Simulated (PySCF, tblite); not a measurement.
# C₅H₉BFP: geometry, infrared bands and NMR shifts

What infrared bands and NMR shifts should C₅H₉BFP (`C#C/C(=C\[BH2-][PH3+])CF`) show?

Computed with tblite 0.8.0 and PySCF 2.14.0, with density-fitted response routines of our own, on a single molecule in the gas phase. Atoms are numbered from 0 throughout.

### Step 1. The starting structure

17 atoms, charge 0, multiplicity 1; geometry from: force field or distance geometry start.

Bonds of the start (Å): C0–C1 1.20, C1–C2 1.45, C2–C3 1.31, C3–B4 1.56, B4–P5 1.88, C2–C6 1.48, C6–F7 1.40, C0–H8 1.06, C3–H9 1.10, B4–H10 1.20, B4–H11 1.21, P5–H12 1.42, P5–H13 1.41, P5–H14 1.41, C6–H15 1.12, C6–H16 1.11.

### Step 2. Relaxing the molecule with GFN2-xTB

The job: settings as JSON, then the geometry in Å.

```
{"job": {"kind": "relax", "xc": "GFN2-xTB", "basis": "xTB"}, "charge": 0, "multiplicity": 1}
C     -1.607700     2.211600     0.168800
C     -1.381200     1.030100     0.191800
C     -1.094500    -0.388100     0.264700
C      0.087400    -0.801700    -0.112200
B      1.223600     0.157500    -0.594300
P      2.626500     0.264800     0.659700
C     -2.195000    -1.263400     0.730900
F     -2.549300    -0.894600     2.035400
H     -1.819300     3.253400     0.157300
H      0.247900    -1.890800    -0.037800
H      0.794900     1.235500    -0.887300
H      1.667700    -0.266900    -1.642400
H      3.875000    -0.087900     0.084600
H      2.330100    -0.676500     1.665400
H      2.803200     1.577400     1.147500
H     -3.121600    -1.120700     0.113000
H     -1.894700    -2.327700     0.694400
```

The run is started by

```sh
OMP_NUM_THREADS=1 python probes_run.py task.json out
```

One launch serves the whole session: the jobs run in the order shown.

Log:

```text
step      E/eV     max force
  0    -643.23403    2.243
  1    -643.40209    1.302
  2    -643.52902    2.172
  3    -643.59170    3.295
  4    -643.72799    0.761
  5    -643.77248    0.468
  6    -643.79302    0.376
  7    -643.80985    0.357
  8    -643.82677    0.305
  9    -643.83881    0.256
 10    -643.84598    0.200
 11    -643.85145    0.194
 12    -643.85618    0.149
 13    -643.85962    0.110
 14    -643.86221    0.117
 15    -643.86487    0.138
 16    -643.86787    0.149
 17    -643.87091    0.138
 18    -643.87386    0.124
 19    -643.87710    0.165
 20    -643.88105    0.186
 21    -643.88515    0.179
 22    -643.88800    0.109
 23    -643.88970    0.108
 24    -643.89137    0.138
 25    -643.89374    0.145
 26    -643.89694    0.175
 27    -643.90038    0.164
 28    -643.90349    0.153
 29    -643.90645    0.185
 30    -643.90953    0.146
 31    -643.91253    0.144
 32    -643.91491    0.103
 33    -643.91679    0.139
 34    -643.91861    0.127
 35    -643.92043    0.086
 36    -643.92201    0.083
 37    -643.92340    0.089
 38    -643.92500    0.123
 39    -643.92734    0.126
 40    -643.93072    0.148
 41    -643.93480    0.153
 42    -643.93876    0.161
 43    -643.94215    0.202
 44    -643.94520    0.222
 45    -643.94866    0.152
 46    -643.95290    0.122
 47    -643.95504    0.135
 48    -643.95774    0.143
 49    -643.95985    0.127
 50    -643.96142    0.111
 51    -643.96335    0.121
 52    -643.96524    0.115
 53    -643.96974    0.161
 54    -643.97313    0.201
 55    -643.97872    0.163
 56    -643.98334    0.186
 57    -643.98641    0.160
 58    -643.99023    0.194
 59    -643.99397    0.158
 60    -643.99888    0.132
 61    -644.00078    0.111
 62    -644.00281    0.099
 63    -644.00417    0.090
 64    -644.00540    0.101
 65    -644.00642    0.107
 66    -644.00715    0.060
 67    -644.00759    0.049
 68    -644.00790    0.044
 69    -644.00816    0.045
 70    -644.00829    0.036
 71    -644.00840    0.021
 72    -644.00849    0.027
 73    -644.00858    0.025
 74    -644.00866    0.026
 75    -644.00872    0.015
 76    -644.00878    0.018
 77    -644.00886    0.030
 78    -644.00897    0.037
 79    -644.00914    0.035
 80    -644.00938    0.039
 81    -644.00968    0.044
 82    -644.01002    0.058
 83    -644.01044    0.066
 84    -644.01102    0.069
 85    -644.01187    0.087
 86    -644.01289    0.093
 87    -644.01378    0.086
 88    -644.01447    0.078
 89    -644.01526    0.075
 90    -644.01644    0.079
 91    -644.01782    0.074
 92    -644.01874    0.089
 93    -644.01935    0.081
 94    -644.01993    0.061
 95    -644.02083    0.064
 96    -644.02148    0.049
 97    -644.02234    0.066
 98    -644.02289    0.069
 99    -644.02358    0.069
100    -644.02466    0.071
101    -644.02639    0.135
102    -644.02836    0.086
103    -644.03054    0.084
104    -644.03114    0.054
105    -644.03161    0.081
106    -644.03210    0.117
107    -644.03282    0.100
108    -644.03366    0.072
109    -644.03396    0.043
110    -644.03416    0.035
111    -644.03433    0.034
112    -644.03459    0.053
113    -644.03498    0.062
114    -644.03555    0.069
115    -644.03624    0.063
116    -644.03689    0.066
117    -644.03758    0.058
118    -644.03839    0.088
119    -644.03934    0.087
120    -644.04024    0.067
121    -644.04095    0.084
122    -644.04154    0.061
123    -644.04221    0.059
124    -644.04280    0.070
125    -644.04356    0.068
126    -644.04446    0.062
127    -644.04542    0.064
128    -644.04635    0.076
129    -644.04724    0.084
130    -644.04824    0.080
131    -644.04946    0.104
132    -644.05065    0.104
133    -644.05159    0.104
134    -644.05219    0.061
135    -644.05273    0.057
136    -644.05334    0.061
137    -644.05429    0.078
138    -644.05517    0.090
139    -644.05639    0.074
140    -644.05743    0.050
141    -644.05819    0.076
142    -644.05871    0.086
143    -644.05914    0.074
144    -644.05957    0.063
145    -644.05980    0.026
146    -644.05994    0.022
147    -644.06000    0.018
148    -644.06005    0.013
149    -644.06008    0.010
150    -644.06011    0.011
151    -644.06013    0.011
152    -644.06014    0.010
```

Hardware: 1 thread of Arm Neoverse N1, shared host.

Step by step: (not every step is listed)

```csv
step,energy from step 0 (eV),largest force (eV/Å)
0,0.0000,2.2432
1,-0.1681,1.3019
2,-0.2950,2.1719
3,-0.3577,3.2951
4,-0.4940,0.7608
5,-0.5385,0.4677
6,-0.5590,0.3763
7,-0.5758,0.3567
8,-0.5927,0.3050
21,-0.6511,0.1787
34,-0.6846,0.1267
47,-0.7210,0.1347
60,-0.7649,0.1321
73,-0.7746,0.0249
86,-0.7789,0.0927
99,-0.7896,0.0691
112,-0.8006,0.0531
125,-0.8095,0.0676
138,-0.8211,0.0905
147,-0.8260,0.0177
148,-0.8260,0.0130
149,-0.8261,0.0099
150,-0.8261,0.0110
151,-0.8261,0.0114
152,-0.8261,0.0096
```

Close pairs (by a distance rule), those that changed most:

```csv
bond,before (Å),after (Å),change (Å)
C3–B4,1.563,1.608,+0.045
B4–P5,1.885,1.925,+0.040
P5–H14,1.411,1.378,-0.033
C2–C3,1.308,1.340,+0.033
C1–C2,1.449,1.416,-0.032
P5–H12,1.419,1.387,-0.032
C6–H15,1.123,1.096,-0.027
C2–C6,1.481,1.508,+0.027
```

The next job starts from the end point, and lists it.

### Step 3. Vibrational analysis with GFN2-xTB

The job: settings as JSON, then the geometry in Å.

```
{"job": {"kind": "ir", "xc": "GFN2-xTB", "basis": "xTB"}, "charge": 0, "multiplicity": 1}
C     -1.214000     2.206925     0.480714
C     -1.090416     1.019163     0.343170
C     -0.999326    -0.387944     0.210563
C      0.047344    -0.978586    -0.382585
B      1.313692    -0.211466    -1.009340
P      2.168792     0.494823     0.564099
C     -2.150022    -1.158863     0.807121
F     -2.001720    -1.260917     2.180902
H     -1.316709     3.246708     0.576303
H      0.009992    -2.061623    -0.440972
H      1.030740     0.731648    -1.679423
H      2.117692    -0.932958    -1.512425
H      3.332003     1.248415     0.514011
H      2.591211    -0.414975     1.516161
H      1.445672     1.311856     1.406403
H     -3.109326    -0.656081     0.640921
H     -2.182616    -2.184095     0.423928
```

Log:

```text
mode    cm-1     km/mol
  1      35.3      3.53
  2      47.3     11.04
  3      89.9      6.42
  4     113.1      1.43
  5     155.6      0.46
  6     172.4      3.89
  7     220.7      4.17
  8     244.1      0.19
  9     334.2      3.27
 10     337.1      5.89
 11     366.6      8.26
 12     446.1      3.19
 13     509.2      2.12
 14     564.8     11.06
 15     601.2      1.10
 16     664.6     14.67
 17     677.3     24.48
 18     739.2      7.60
 19     795.3      4.90
 20     847.1     10.00
 21     888.8      0.59
 22     938.9     33.77
 23     972.2     77.50
 24     985.6    206.79
 25    1002.2     24.92
 26    1054.3     54.58
 27    1101.3     23.46
 28    1109.7     23.45
 29    1144.2      3.23
 30    1182.5     42.29
 31    1200.1      8.40
 32    1303.7     14.71
 33    1321.5      0.42
 34    1436.3      0.14
 35    1629.6      1.12
 36    2242.2      2.08
 37    2334.4    186.12
 38    2378.0    138.23
 39    2416.1     90.26
 40    2441.2    138.06
 41    2445.8    121.78
 42    2937.6     32.64
 43    2945.9     33.23
 44    3023.4     65.57
 45    3391.7      2.57
```

Which atoms move in the most intense modes:

```csv
cm⁻¹,km/mol,atoms
972,77.5,"H11 28 %, C6 19 %, H15 11 %"
986,206.8,"C6 28 %, F7 18 %, H11 17 %, B4 12 %"
2334,186.1,H12 90 %
2378,138.2,H13 90 %
2416,90.3,H14 93 %
2441,138.1,"H11 46 %, H10 43 %"
2446,121.8,"H10 49 %, H11 46 %"
3023,65.6,H9 93 %
```

### Step 4. Nuclear shieldings: PBE0/pcSseg-1

The job, as its differences from that of step 3:

```diff
@@ -1,2 +1,2 @@
-{"job": {"kind": "ir", "xc": "GFN2-xTB", "basis": "xTB"}, "charge": 0, "multiplicity": 1}
+{"job": {"kind": "nmr", "xc": "PBE0", "basis": "pcSseg-1"}, "charge": 0, "multiplicity": 1}
 C     -1.214000     2.206925     0.480714
```

Method: GIAO PBE0/pcSseg-1 NMR shielding, non-relativistic, gas phase.

Log:

```text
coarse grid: 14808 points
cycle   1  E = -661.1774634659  dE =  9.914e-01  |g| = 6.167e-01  |ddm| = 3.854e+00
cycle   2  E = -661.1447233035  dE =  3.274e-02  |g| = 7.715e-01  |ddm| = 1.476e+00
cycle   3  E = -661.2650613056  dE = -1.203e-01  |g| = 1.194e-01  |ddm| = 8.292e-01
cycle   4  E = -661.2679355441  dE = -2.874e-03  |g| = 4.690e-02  |ddm| = 1.566e-01
cycle   5  E = -661.2684543477  dE = -5.188e-04  |g| = 1.863e-02  |ddm| = 5.874e-02
cycle   6  E = -661.2685359599  dE = -8.161e-05  |g| = 5.339e-03  |ddm| = 2.215e-02
cycle   7  E = -661.2685411719  dE = -5.212e-06  |g| = 2.719e-03  |ddm| = 6.541e-03
final grid: 139128 points
cycle   8  E = -661.3244284007  dE = -4.073e-05  |g| = 9.368e-03  |ddm| = 7.034e-02
cycle   9  E = -661.3243767924  dE =  5.161e-05  |g| = 1.720e-02  |ddm| = 2.624e-02
cycle  10  E = -661.3244499055  dE = -7.311e-05  |g| = 2.946e-03  |ddm| = 1.588e-02
cycle  11  E = -661.3244520703  dE = -2.165e-06  |g| = 4.113e-04  |ddm| = 2.549e-03
cycle  12  E = -661.3244520969  dE = -2.666e-08  |g| = 1.823e-04  |ddm| = 5.325e-04
cycle  13  E = -661.3244521028  dE = -5.871e-09  |g| = 3.958e-05  |ddm| = 1.784e-04
cycle  14  E = -661.3244521032  dE = -3.506e-10  |g| = 2.191e-05  |ddm| = 6.626e-05
converged SCF energy = -661.3244521032

GIAO shielding tensors (ppm)
atom      isotropic    diamagn.    paramagn.     s11        s22        s33       span
  0 C       92.226     260.895    -168.669     37.519     50.823    188.336    150.817
  1 C       96.780     254.575    -157.795     -5.052      1.865    293.528    298.580
  2 C       50.664     258.638    -207.974    -66.972     71.546    147.417    214.389
  3 C       19.237     255.237    -235.999   -112.156      4.856    165.011    277.167
  4 B      144.482     187.409     -42.927    138.051    140.128    155.267     17.216
  5 P      503.137     967.100    -463.963    475.464    489.396    544.550     69.086
  6 C       94.228     235.228    -141.000     71.205     83.614    127.864     56.659
  7 F      392.112     472.562     -80.450    350.477    371.576    454.282    103.805
  8 H       28.549      34.909      -6.361     24.667     25.301     35.678     11.011
  9 H       24.197      32.541      -8.344     20.135     24.119     28.337      8.203
 10 H       29.358      28.173       1.186     26.782     28.366     32.926      6.143
 11 H       29.903      29.022       0.881     26.361     28.745     34.603      8.242
 12 H       28.097      28.215      -0.117     23.762     24.167     36.364     12.602
 13 H       28.356      29.386      -1.030     24.234     25.274     35.562     11.328
 14 H       27.072      30.530      -3.458     21.270     26.666     33.281     12.011
 15 H       26.497      26.545      -0.048     23.532     26.706     29.252      5.720
 16 H       26.764      27.543      -0.778     23.167     27.173     29.953      6.786
```

Wall time 58 s (1 thread of Arm Neoverse N1, shared host); peak memory 0.84 GiB.

The references, computed at this level on geometries of the same kind, shield at (ppm): 1H TMS 31.72, 13C TMS 186.9, 19F CFCl3 170.9, 31P H3PO4 318.4, 11B BF3·OEt2 100.1. Their shielding less the atom's gives the shift. The references are single molecules in the gas phase, so shifts against H2O, NH3, PH3, H3PO4 or CFCl3 are not on the usual liquid scales and can be off by tens of ppm. Atoms listed in one row are averaged.

```csv
atoms,environment,σ (ppm),δ (ppm),δ scaled to CDCl3
C3,alkene CH,19.2,167.7,161.7
C2,fully substituted alkene carbon,50.7,136.3,131.1
C0,terminal alkyne carbon,92.2,94.7,90.5
C6,allylic sp3 CH2 bonded to F,94.2,92.7,88.6
C1,alkyne carbon,96.8,90.1,86.1
H9,hydrogen on an alkene CH,24.20,7.52,7.20
"H15, H16",hydrogen on an allylic sp3 CH2 bonded to F,26.63,5.09,4.90
"H12, H13, H14",hydrogen on a phosphorus bonded to B,27.84,3.88,–
H8,hydrogen on a terminal alkyne carbon,28.55,3.17,3.09
"H10, H11","hydrogen on a boron bonded to C, P",29.63,2.09,–
B4,"boron bonded to C, P, 2 H",144.5,-44.4,–
P5,"phosphorus bonded to B, 3 H",503.1,-184.8,–
F7,fluorine on an sp3 carbon,392.1,-221.2,–
```

The scaled column applies a straight-line fit of computed shieldings to shifts measured in CDCl3, and one for carbons that bear F (root-mean-square error 0.16 ppm for H, 1.9 ppm for C).

Charges from the same density, by scheme (e):

```csv
atoms,Mulliken,IAO,Hirshfeld,ESP fit
C0,-0.38,-0.26,-0.11,-0.48
C1,0.36,-0.03,-0.04,0.14
C2,-0.42,-0.05,-0.02,-0.12
C3,-0.19,-0.19,-0.08,-0.16
B4,-0.15,-0.48,-0.09,-0.05
P5,0.10,0.59,0.32,0.36
C6,0.30,0.04,0.02,0.06
F7,-0.35,-0.33,-0.14,-0.23
```

Mayer bond orders: C0–C1 2.38, C1–C2 1.01, C2–C3 1.78, C3–B4 0.88, B4–P5 0.73, C2–C6 1.09, C6–F7 0.90.

### Step 5. What came out

| quantity | value |
| --- | --- |
| strongest single infrared mode (GFN2-xTB) | 986 cm⁻¹, 207 km/mol |
| zero-point energy (GFN2-xTB) | 74.0 kcal/mol |
| 13C shifts against TMS (PBE0/pcSseg-1) | 167.7, 136.3, 94.7, 92.7, 90.1 ppm |
| 1H shifts against TMS (PBE0/pcSseg-1, means over atoms taken as alike) | 7.52, 5.09, 3.88, 3.17, 2.09 ppm |
| 11B shifts against BF3·OEt2 (PBE0/pcSseg-1) | -44.4 ppm |
| 31P shifts against H3PO4 (PBE0/pcSseg-1) | -184.8 ppm |
| 19F shifts against CFCl3 (PBE0/pcSseg-1) | -221.2 ppm |

What this shows: Relaxing lowered the energy by 0.826 eV in 152 steps; the close pair that moved most is C3–B4, from 1.563 to 1.608 Å. No mode is imaginary among the 45: a minimum at this level. The strongest single mode, at 986 cm⁻¹, is spread over several atoms, C6, F7, H11, B4 among them. GFN2-xTB is a fitted tight-binding method: band positions and strengths are rough. Its intensities can rank the bands wrongly. H9 (hydrogen on an alkene CH) lies farthest downfield among hydrogen, at 7.52 ppm; attached to an sp2 carbon and in the plane of the double bond. At PBE0/pcSseg-1: The widest tensor belongs to C1: span 299 ppm, with a paramagnetic part of -158 ppm.
